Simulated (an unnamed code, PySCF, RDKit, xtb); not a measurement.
# [Si2N2H7]+: a search for the lowest isomer, part 2 of 3

Task: start from the formula [Si2N2H7]+ (charge +1), draw up candidate structures, narrow them down in stages, and characterise the one that lies lowest at 298.15 K.

xtb, the unnamed code and PySCF; isolated molecules. The steps go on from the part before.

### 7 The relaxed candidates

```csv
label,spin,r2SCAN-D4/def2-SVP (kcal/mol),"r2SCAN-D4/def2-SVP, relaxed (kcal/mol)",time,note
c670a,singlet,0.0,0.0,11 s,
c943b,singlet,16.9,17.3,39 s,same minimum as c943a
c943a,singlet,15.9,17.3,28 s,
c459a,singlet,19.0,20.3,50 s,
```

c670a: Bond lengths: N1–Si3 1.732 Å, N2–Si3 1.897 Å, N1–Si4 1.732 Å, N2–Si4 1.897 Å, N1–H5 1.017 Å, Si3–H6 1.480 Å, Si3–H7 1.480 Å, N2–H8 1.028 Å, N2–H9 1.028 Å, Si4–H10 1.480 Å, Si4–H11 1.480 Å. Some angles: N1–Si3–N2 85.1°, Si3–N1–Si4 100.6°, Si3–N2–Si4 89.3°, N1–Si4–N2 85.1°, N1–Si3–H6 118.1°, N1–Si3–H7 118.1°, N2–Si3–H6 108.0°, N2–Si3–H7 108.0°, Si3–N1–H5 129.7°, Si4–N1–H5 129.7°.

c943b: Bond lengths: N1–Si3 1.659 Å, N2–Si3 1.658 Å, N2–Si4 1.819 Å, N1–H5 1.020 Å, N1–H6 1.019 Å, Si3–H7 1.466 Å, N2–H8 1.024 Å, Si4–H9 1.482 Å, Si4–H10 1.482 Å, Si4–H11 1.485 Å. Some angles: N1–Si3–N2 123.1°, Si3–N2–Si4 127.8°, N1–Si3–H7 117.4°, N2–Si3–H7 119.5°, Si3–N1–H5 121.9°, Si3–N1–H6 125.9°, Si3–N2–H8 117.7°, Si4–N2–H8 114.5°, N2–Si4–H9 107.2°, N2–Si4–H10 107.2°.

c943a: Bond lengths: N1–Si3 1.659 Å, N2–Si3 1.658 Å, N2–Si4 1.819 Å, N1–H5 1.020 Å, N1–H6 1.019 Å, Si3–H7 1.466 Å, N2–H8 1.024 Å, Si4–H9 1.482 Å, Si4–H10 1.485 Å, Si4–H11 1.482 Å. Some angles: N1–Si3–N2 123.1°, Si3–N2–Si4 127.7°, N1–Si3–H7 117.4°, N2–Si3–H7 119.5°, Si3–N1–H5 121.9°, Si3–N1–H6 125.9°, Si3–N2–H8 117.7°, Si4–N2–H8 114.5°, N2–Si4–H9 107.2°, N2–Si4–H10 103.4°.

c459a: Bond lengths: N1–Si3 1.670 Å, N2–Si3 1.670 Å, Si3–Si4 2.352 Å, N1–H5 1.018 Å, N1–H6 1.019 Å, N2–H7 1.019 Å, N2–H8 1.018 Å, Si4–H9 1.486 Å, Si4–H10 1.486 Å, Si4–H11 1.485 Å. Some angles: N1–Si3–N2 116.1°, N1–Si3–Si4 122.0°, N2–Si3–Si4 121.9°, Si3–N1–H5 122.3°, Si3–N1–H6 125.7°, Si3–N2–H7 125.8°, Si3–N2–H8 122.3°, Si3–Si4–H9 105.2°, Si3–Si4–H10 104.8°, Si3–Si4–H11 104.7°.

### 8 Harmonic analysis of the finalists

The lowest few in one piece go on as finalists. Harmonic vibrations at r2SCAN-D4/def2-SVP test each finalist and give the zero-point energy and the thermal terms. The first, c670a:

Contents of input.yaml:

```yaml
crystal:
  periodic: [false, false, false]
  atoms:
    - {symbol: N, position_ang: [1.211948, -2.376709, 1.613945]}
    - {symbol: "N", position_ang: [0.629356, -0.873949, -0.239522]}
    - {symbol: Si, position_ang: [1.679393, -2.443269, -0.052414]}
    - {symbol: Si, position_ang: [0.220285, -0.956750, 1.611464]}
    - {symbol: H, position_ang: [1.453210, -2.999152, 2.381609]}
    - {symbol: H, position_ang: [1.083574, -3.497400, -0.902561]}
    - {symbol: H, position_ang: [3.076973, -2.103295, -0.399033]}
    - {symbol: H, position_ang: [-0.177008, -0.957055, -0.872386]}
    - {symbol: H, position_ang: [1.142284, -0.034605, -0.539606]}
    - {symbol: H, position_ang: [0.751264, 0.266091, 2.253087]}
    - {symbol: H, position_ang: [-1.242788, -1.127331, 1.750260]}
basis:
  gaussian: {orbitals: def2-SVP}
total_charge: 1
hamiltonian: {xc: {name: r2SCAN}, dispersion: d4}
scf: {lower_state_search: off}
phonons: {}
```

The run is started by

```console
$ dft run input.yaml --threads 2 --pin off --max-ram 4350MiB --events-out events.jsonl --progress --plain --runs-dir runs
```

Output (excerpt; [...] marks lines left out):

```text
Warning: RAYON_NUM_THREADS=2 ignored (pool sized by the plan → 2); use --threads N
Functional definition: r2SCAN
  name "r2SCAN"
[...]
1142 factors; their error is unknown
[...]
mean field -18834.31064869 eV, -692.1481499850 hartree, gradient 1.3e-6 eV, S^2 0.000000; 0 other end points of the search recorded, 0 dependent functions left out
[...]
reference -18834.31065914 eV, -692.1481503692 hartree; 24, 24 occupied and 75, 75 virtual orbitals, 1142 factors
[...]
Atom 10 at    -1.242788    -1.127331     1.750260 Å, force     0.000008    -0.000025    -0.000120 eV/Å
Dipole moment:    -0.087479     0.225401    -0.278092 e Å
Vibrations: 124.61 457.54 461.19 512.43 529.27 530.23 640.09 661.82 671.90 773.59 798.61 812.85 860.74 943.06 968.03 970.27 1008.83 1024.26 1097.58 1563.66 2289.81 2295.09 2314.30 2316.34 3447.04 3513.35 3622.00 cm⁻¹, zero-point energy 2.182647 eV
Checks for a lower state left out: stability, starts, cluster_reference, orbital_swaps, neighbouring_geometries, increment
```

Run time: 2.1 min. Hardware: 2 threads of Intel Xeon Platinum 8259CL at 2.50GHz (Skylake/Cascade Lake), shared host; peak memory 0.15 GiB.

### 9 Thermal terms of the finalists

At 298.15 K and 1 atm, ideal gas, rigid rotor and harmonic oscillator:

```csv
label,SMILES,spin,point group,lowest mode (cm⁻¹),zero-point (kcal/mol),G − E (kcal/mol)
c670a,[NH]1[SiH2][NH2][SiH2]1 ‡,singlet,C2v,125,50.3,32.8
c943a,[NH2+]=[SiH]N[SiH3],singlet,Cs,99,48.5,29.4
c459a,N[Si](=[NH2+])[SiH3],singlet,C1,19,49.1,28.8
```

‡ marks the bonded skeleton alone, with all bonds drawn single: no Lewis structure was assigned that passes a check against the bond lengths.

### 10 Last filter: a higher level

Each finalist gets a single point at CCSD(T)/def2-SVP + MP2/def2-TZVPP - MP2/def2-SVP.

c670a, CCSD(T)/def2-SVP:

input.yaml: that of step 8 with these lines changed.

```diff
@@ -15,6 +15,7 @@
 basis:
-  gaussian: {orbitals: def2-SVP}
+  gaussian:
+    orbitals: def2-SVP
 total_charge: 1
-hamiltonian: {xc: {name: r2SCAN}, dispersion: d4}
-scf: {lower_state_search: off}
-phonons: {}
+correlation:
+  method: ccsd_t
+  frozen_orbitals: {"N": 1, Si: 5, H: 0}
```

The run is started by

```console
$ dft run input.yaml --threads 2 --pin off --max-ram 4350MiB --events-out events.jsonl --progress --plain --runs-dir runs
```

Output (excerpt; [...] marks lines left out):

```text
Warning: RAYON_NUM_THREADS=2 ignored (pool sized by the plan → 2); use --threads N
Functional definition: HF
  name "HF"
[...]
979 factors; integrals over basis functions are off by at most 1.1e-3 eV
[...]
mean field -18787.77995081 eV, -690.4381783776 hartree, gradient 2.0e-6 eV, S^2 0.000000; 0 other end points of the search recorded, 0 dependent functions left out
12 core orbitals not correlated: weight in the atoms' cores, before any rotation towards them, 1.000 or more for the frozen orbitals, at most 0.000 for the correlated occupied ones
reference -18787.77995081 eV, -690.4381783776 hartree; 12, 12 occupied and 75, 75 virtual orbitals, 979 factors
second order -14.22612166 eV of doubles, -0.00000000 eV of singles
cycle   1  -15.03208680 eV  change   -8.1e-1 eV  update   8.6e-2
[...]
cycle   8  -15.55280036 eV  change    5.7e-6 eV  update   2.4e-5
perturbative correction -0.41921387 eV, -0.0154058254 hartree
Total energy: -18803.75196504 eV, -691.0251390743 hartree
```

Wall time 7.5 s (2 threads of Intel Xeon Platinum 8259CL at 2.50GHz (Skylake/Cascade Lake), shared host); peak memory 0.38 GiB.

### 11 c670a at MP2/def2-TZVPP

input.yaml: that of step 10 with these lines changed.

```diff
@@ -3,3 +3,3 @@
   atoms:
-    - {symbol: N, position_ang: [1.211948, -2.376709, 1.613945]}
+    - {symbol: "N", position_ang: [1.211948, -2.376709, 1.613945]}
     - {symbol: "N", position_ang: [0.629356, -0.873949, -0.239522]}
@@ -16,6 +16,6 @@
   gaussian:
-    orbitals: def2-SVP
+    orbitals: def2-TZVPP
 total_charge: 1
 correlation:
-  method: ccsd_t
+  method: mp2
   frozen_orbitals: {"N": 1, Si: 5, H: 0}
```

The run is started by

```console
$ dft run input.yaml --threads 2 --pin off --max-ram 4350MiB --events-out events.jsonl --progress --plain --runs-dir runs
```

Output (excerpt; [...] marks lines left out):

```text
Warning: RAYON_NUM_THREADS=2 ignored (pool sized by the plan → 2); use --threads N
Functional definition: HF
  name "HF"
[...]
1401 factors; integrals over basis functions are off by at most 1.2e-3 eV
[...]
mean field -18797.23318443 eV, -690.7855783056 hartree, gradient 1.4e-6 eV, S^2 0.000000; 0 other end points of the search recorded, 0 dependent functions left out
12 core orbitals not correlated: weight in the atoms' cores, before any rotation towards them, 1.000 or more for the frozen orbitals, at most 0.000 for the correlated occupied ones
reference -18797.23318443 eV, -690.7855783056 hartree; 12, 12 occupied and 220, 220 virtual orbitals, 1401 factors
second order -17.70232685 eV of doubles, -0.00000000 eV of singles
Total energy: -18814.93551128 eV, -691.4361268183 hartree
```

It took 8.4 s on 2 threads of Intel Xeon Platinum 8259CL at 2.50GHz (Skylake/Cascade Lake), shared host; peak memory 0.58 GiB.

### 12 c943a at CCSD(T)/def2-SVP

Contents of input.yaml:

```yaml
crystal:
  periodic: [false, false, false]
  atoms:
    - {symbol: "N", position_ang: [1.089898, -4.025915, 0.916410]}
    - {symbol: N, position_ang: [1.042145, -1.112322, 1.047146]}
    - {symbol: Si, position_ang: [0.791400, -2.539886, 0.241932]}
    - {symbol: Si, position_ang: [0.758304, 0.576611, 0.433984]}
    - {symbol: H, position_ang: [0.928914, -4.892429, 0.403283]}
    - {symbol: H, position_ang: [1.443243, -4.194987, 1.857099]}
    - {symbol: H, position_ang: [0.281692, -2.512406, -1.132650]}
    - {symbol: H, position_ang: [1.399026, -1.162052, 2.006028]}
    - {symbol: H, position_ang: [-0.249886, 1.201430, 1.322694]}
    - {symbol: H, position_ang: [0.253736, 0.360932, -0.945676]}
    - {symbol: H, position_ang: [2.062890, 1.279252, 0.464513]}
basis:
  gaussian:
    orbitals: def2-SVP
total_charge: 1
correlation:
  method: ccsd_t
  frozen_orbitals: {"N": 1, Si: 5, H: 0}
```

The run is started by

```console
$ dft run input.yaml --threads 2 --pin off --max-ram 4350MiB --events-out events.jsonl --progress --plain --runs-dir runs
```

Output (excerpt; [...] marks lines left out):

```text
Warning: RAYON_NUM_THREADS=2 ignored (pool sized by the plan → 2); use --threads N
Functional definition: HF
  name "HF"
[...]
979 factors; integrals over basis functions are off by at most 1.2e-3 eV
[...]
mean field -18787.06854573 eV, -690.4120347232 hartree, gradient 1.6e-6 eV, S^2 0.000000; 0 other end points of the search recorded, 0 dependent functions left out
12 core orbitals not correlated: weight in the atoms' cores, before any rotation towards them, 1.000 or more for the frozen orbitals, at most 0.000 for the correlated occupied ones
reference -18787.06854573 eV, -690.4120347232 hartree; 12, 12 occupied and 75, 75 virtual orbitals, 979 factors
second order -14.15695933 eV of doubles, -0.00000000 eV of singles
cycle   1  -14.96145590 eV  change   -8.0e-1 eV  update   9.5e-2
[...]
cycle   9  -15.51390039 eV  change   -3.0e-6 eV  update   1.3e-5
perturbative correction -0.42264343 eV, -0.0155318595 hartree
Total energy: -18803.00508955 eV, -690.9976919063 hartree
```

Run time: 6.9 s. Hardware: 2 threads of Intel Xeon Platinum 8259CL at 2.50GHz (Skylake/Cascade Lake), shared host; peak memory 0.38 GiB.

### 13 Putting it together

Energies in kcal/mol from c670a; G adds the thermal terms to the CCSD(T)/def2-SVP + MP2/def2-TZVPP - MP2/def2-SVP energy. The columns left of the relaxed level are at the tight-binding geometries.

```csv
label,SMILES,spin,GFN2-xTB,HF/STO-3G,r2SCAN-D4/def2-SVP,"r2SCAN-D4/def2-SVP, relaxed",HF/def2-SVP,MP2/def2-SVP,CCSD(T)/def2-SVP + MP2/def2-TZVPP - MP2/def2-SVP,G,share at equilibrium,T1
c670a,[NH]1[SiH2][NH2][SiH2]1 ‡,singlet,0.0,0.0,0.0,0.0,0.0,0.0,0.0,0.0,100.0 %,0.011
c943a,[NH2+]=[SiH]N[SiH3],singlet,6.4,34.0,15.9,17.3,16.4,18.0,17.8,14.4,< 0.1 %,0.014
c459a,N[Si](=[NH2+])[SiH3],singlet,23.9,33.0,19.0,20.3,24.9,25.7,23.4,19.4,< 0.1 %,0.015
```

‡ marks the bonded skeleton alone, with all bonds drawn single: no Lewis structure was assigned that passes a check against the bond lengths.

Lowest found: c670a, `[NH]1[SiH2][NH2][SiH2]1` ‡, a singlet of point group C2v. Bond lengths: N1–Si3 1.732 Å, N2–Si3 1.897 Å, N1–Si4 1.732 Å, N2–Si4 1.897 Å, N1–H5 1.017 Å, Si3–H6 1.480 Å, Si3–H7 1.480 Å, N2–H8 1.028 Å, N2–H9 1.028 Å, Si4–H10 1.480 Å, Si4–H11 1.480 Å. Some angles: N1–Si3–N2 85.1°, Si3–N1–Si4 100.6°, Si3–N2–Si4 89.3°, N1–Si4–N2 85.1°, N1–Si3–H6 118.1°, N1–Si3–H7 118.1°, N2–Si3–H6 108.0°, N2–Si3–H7 108.0°, Si3–N1–H5 129.7°, Si4–N1–H5 129.7°.

```xyz
11

N     1.2119   -2.3767    1.6139
N     0.6294   -0.8739   -0.2395
Si    1.6794   -2.4433   -0.0524
Si    0.2203   -0.9567    1.6115
H     1.4532   -2.9992    2.3816
H     1.0836   -3.4974   -0.9026
H     3.0770   -2.1033   -0.3990
H    -0.1770   -0.9571   -0.8724
H     1.1423   -0.0346   -0.5396
H     0.7513    0.2661    2.2531
H    -1.2428   -1.1273    1.7503
```

‡ marks the bonded skeleton alone, with all bonds drawn single: no Lewis structure was assigned that passes a check against the bond lengths.

### 14 Density, orbitals and dipole (PBE0/def2-TZVPD)

Contents of input.yaml:

```yaml
basis:
  gaussian:
    orbitals: def2-TZVPD
crystal:
  periodic: [false, false, false]
  atoms:
    - {symbol: N, position_ang: [1.211948, -2.376709, 1.613945]}
    - {symbol: "N", position_ang: [0.629356, -0.873949, -0.239522]}
    - {symbol: Si, position_ang: [1.679393, -2.443269, -0.052414]}
    - {symbol: Si, position_ang: [0.220285, -0.956750, 1.611464]}
    - {symbol: H, position_ang: [1.453210, -2.999152, 2.381609]}
    - {symbol: H, position_ang: [1.083574, -3.497400, -0.902561]}
    - {symbol: H, position_ang: [3.076973, -2.103295, -0.399033]}
    - {symbol: H, position_ang: [-0.177008, -0.957055, -0.872386]}
    - {symbol: H, position_ang: [1.142284, -0.034605, -0.539606]}
    - {symbol: H, position_ang: [0.751264, 0.266091, 2.253087]}
    - {symbol: H, position_ang: [-1.242788, -1.127331, 1.750260]}
hamiltonian:
  xc: {name: PBE0}
total_charge: 1
output:
  forces: true
  orbitals: {seedname: orbitals}
```

The run is started by

```console
$ dft run input.yaml --threads 2 --pin off --max-ram 4350MiB --events-out events.jsonl --progress --plain --runs-dir runs
```

Output (excerpt; [...] marks lines left out):

```text
Warning: RAYON_NUM_THREADS=2 ignored (pool sized by the plan → 2); use --threads N
Functional definition: PBE0
  name "PBE0"
[...]
1307 factors; their error is unknown
[...]
mean field -18836.57527249 eV, -692.2313733745 hartree, gradient 4.6e-5 eV, S^2 0.000000; 0 other end points of the search recorded, 0 dependent functions left out
[...]
reference -18836.57531131 eV, -692.2313748015 hartree; 24, 24 occupied and 199, 199 virtual orbitals, 1307 factors
[...]
Atom 6 at     3.076973    -2.103295    -0.399033 Å, force    -0.094690    -0.033710     0.040436 eV/Å
Atom 7 at    -0.177008    -0.957055    -0.872386 Å, force     0.294495    -0.014963     0.271584 eV/Å
Atom 8 at     1.142284    -0.034605    -0.539606 Å, force    -0.159685    -0.332477     0.157031 eV/Å
Atom 9 at     0.751264     0.266091     2.253087 Å, force    -0.030915    -0.098684    -0.032329 eV/Å
Atom 10 at    -1.242788    -1.127331     1.750260 Å, force     0.108274    -0.001527     0.002699 eV/Å
Dipole moment:    -0.082837     0.213453    -0.263347 e Å
```

It took 9.9 s on 2 threads of Intel Xeon Platinum 8259CL at 2.50GHz (Skylake/Cascade Lake), shared host; peak memory 0.62 GiB.

(Continued in part 3 of 3.)
